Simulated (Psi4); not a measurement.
# SnTe (SMILES [Sn][Te]) at BP86/def2-TZVP (core potential, sweep point 3)

What is the energy change on altering one bond length of SnTe at BP86/def2-TZVP (core potential, sweep point 3)? 

The calculation is run with Psi4 1.11.

## (1) The molecule

SnTe: 2 atoms, total charge 0, spin state singlet. As SMILES, `[Sn][Te]`. Geometry: a GFN2-xTB relaxation, a rough one for these elements and not checked as a minimum.

Bond lengths: Sn1–Te2 2.537 Å.

## (2) The energy at BP86/def2-TZVP (core potential, sweep point 3)

Contents of input.dat:

```
memory 1600 mb

molecule {
  Sn     0.000000     0.000000     0.000000
  Te     0.000000     0.000000     2.536770
  units angstrom
  symmetry c1
}

set {
  puream true
  scf_type pk
  dft_radial_points 99
  dft_spherical_points 590
}

result, w = energy('bp86/def2-TZVP', return_wfn=True)
```

The run is started by

```
$ psi4 -n 1 input.dat output.dat
```

output.dat:

```text
[...]
    !!!  WARNING: ECP capability is in beta. Please check occupations closely.  !!!
[...]
  Running in c1 symmetry.
[...]
  Nuclear repulsion =  110.142254612660977
[...]
  Multiplicity = 1
[...]
  Nalpha       = 23
  Nbeta        = 23
[...]
    Number of basis functions: 100
[...]
 WARNING: Atomic UHF is not converging! Try casting from a smaller basis or call Rob at CCMST.
   -------------------------
[...]
   @RKS iter   1:  -481.73562714784896   -1.89191e+00   1.31372e-02 DIIS/ADIIS
[...]
   @RKS iter  12:  -482.64102659047785   -6.99532e-09   5.60200e-07 DIIS
[...]
    Orbital Energies [Eh]
    ---------------------
    Doubly Occupied:
       1A     -6.028956     2A     -4.916004     3A     -4.200290
       4A     -4.200290     5A     -4.200154     6A     -3.297478
       7A     -3.297478     8A     -3.289793     9A     -1.483220
      10A     -1.481846    11A     -1.481846    12A     -1.481591
      13A     -1.481590    14A     -0.958998    15A     -0.958997
      16A     -0.954222    17A     -0.953109    18A     -0.953109
      19A     -0.558551    20A     -0.399238    21A     -0.226390
      22A     -0.217338    23A     -0.217338
[...]
  @RKS Final Energy:  -482.64102659047785
   => Energetics <=
    Nuclear Repulsion Energy =            110.1422546126609774
    One-Electron Energy =               -1063.8093681568816464
    Two-Electron Energy =                 510.0790940133945242
    DFT Exchange-Correlation Energy =     -39.0530070596517120
    Empirical Dispersion Energy =           0.0000000000000000
    VV10 Nonlocal Energy =                  0.0000000000000000
    Total Energy =                       -482.6410265904778498
[...]
 Multipole Moments:
 ------------------------------------------------------------------------------------
     Multipole            Electronic (a.u.)      Nuclear  (a.u.)        Total (a.u.)
 ------------------------------------------------------------------------------------
 L = 1.  Multiply by 2.5417464519 to convert [e a0] to [Debye]
 Dipole X            :          0.0000146            0.0000000            0.0000146
 Dipole Y            :          0.0000005            0.0000000            0.0000005
 Dipole Z            :         -1.2699521            0.3783470           -0.8916051
 Magnitude           :                                                    0.8916051
[...]
```

Wall time 7.5 s (1 thread of AMD EPYC 7B13 (Zen 3), shared host); peak memory 0.64 GiB.

## (3) The distorted shape at the same level

Contents of calc.dat:

```
memory 1.6 GB

molecule {
  Sn     0.000000     0.000000    -0.507330
  Te     0.000000     0.000000     2.536770
  units angstrom
  symmetry c1
}

set basis def2-TZVP
set puream true
set scf_type pk
set dft_radial_points 99
set dft_spherical_points 590

e_tot, wfn = energy('bp86', return_wfn=True)
```

The run is started by

```
$ psi4 -i calc.dat -o calc.out -n 1
```

calc.out:

```text
[...]
    !!!  WARNING: ECP capability is in beta. Please check occupations closely.  !!!
[...]
  Running in c1 symmetry.
[...]
  Nuclear repulsion =   91.785935821346200
[...]
  Multiplicity = 1
[...]
  Nalpha       = 23
  Nbeta        = 23
[...]
    Number of basis functions: 100
[...]
 WARNING: Atomic UHF is not converging! Try casting from a smaller basis or call Rob at CCMST.
   -------------------------
[...]
   @RKS iter   1:  -481.57739672501970   -1.77509e+00   1.25322e-02 DIIS/ADIIS
[...]
   @RKS iter  13:  -482.60519289313191   -7.41506e-08   1.83788e-07 DIIS
[...]
    Orbital Energies [Eh]
    ---------------------
    Doubly Occupied:
       1A     -6.024566     2A     -4.937035     3A     -4.196602
       4A     -4.195226     5A     -4.195226     6A     -3.318048
       7A     -3.318048     8A     -3.311251     9A     -1.477541
      10A     -1.476962    11A     -1.476962    12A     -1.475873
      13A     -1.475872    14A     -0.978981    15A     -0.978981
      16A     -0.973031    17A     -0.973031    18A     -0.971525
      19A     -0.529040    20A     -0.417271    21A     -0.222062
      22A     -0.197030    23A     -0.197030
[...]
  @RKS Final Energy:  -482.60519289313191
   => Energetics <=
    Nuclear Repulsion Energy =             91.7859358213462002
    One-Electron Energy =               -1026.9272037664377422
    Two-Electron Energy =                 491.4954065130203844
    DFT Exchange-Correlation Energy =     -38.9593314610607919
    Empirical Dispersion Energy =           0.0000000000000000
    VV10 Nonlocal Energy =                  0.0000000000000000
    Total Energy =                       -482.6051928931319139
[...]
 Multipole Moments:
 ------------------------------------------------------------------------------------
     Multipole            Electronic (a.u.)      Nuclear  (a.u.)        Total (a.u.)
 ------------------------------------------------------------------------------------
 L = 1.  Multiply by 2.5417464519 to convert [e a0] to [Debye]
 Dipole X            :         -0.0000141            0.0000000           -0.0000141
 Dipole Y            :         -0.0000132            0.0000000           -0.0000132
 Dipole Z            :         -1.9593946            0.4540129           -1.5053817
 Magnitude           :                                                    1.5053817
[...]
```

Wall time 7.5 s (1 thread of AMD EPYC 7B13 (Zen 3), shared host); peak memory 0.64 GiB.

## (4) Outcome

Level: BP86/def2-TZVP (core potential, sweep point 3).

| quantity | value |
| --- | --- |
| first shape: total energy | -482.64103 Eh |
| first shape: dipole moment | 2.27 D |
| first shape: HOMO energy | -5.91 eV |
| first shape: LUMO energy | -3.41 eV |
| first shape: HOMO–LUMO gap | 2.51 eV |
| distorted shape: total energy | -482.60519 Eh |
| distorted shape: dipole moment | 3.83 D |
| distorted shape: HOMO energy | -5.36 eV |
| distorted shape: LUMO energy | -4.03 eV |
| distorted shape: HOMO–LUMO gap | 1.33 eV |
| energy change with the Sn1–Te2 bond stretched from 2.537 to 3.044 Å | 0.975 eV |

With the Sn1–Te2 bond stretched from 2.537 to 3.044 Å the energy rises by 0.98 eV (22.5 kcal/mol). The first shape isn't relaxed at this level, so the change isn't measured from a minimum.
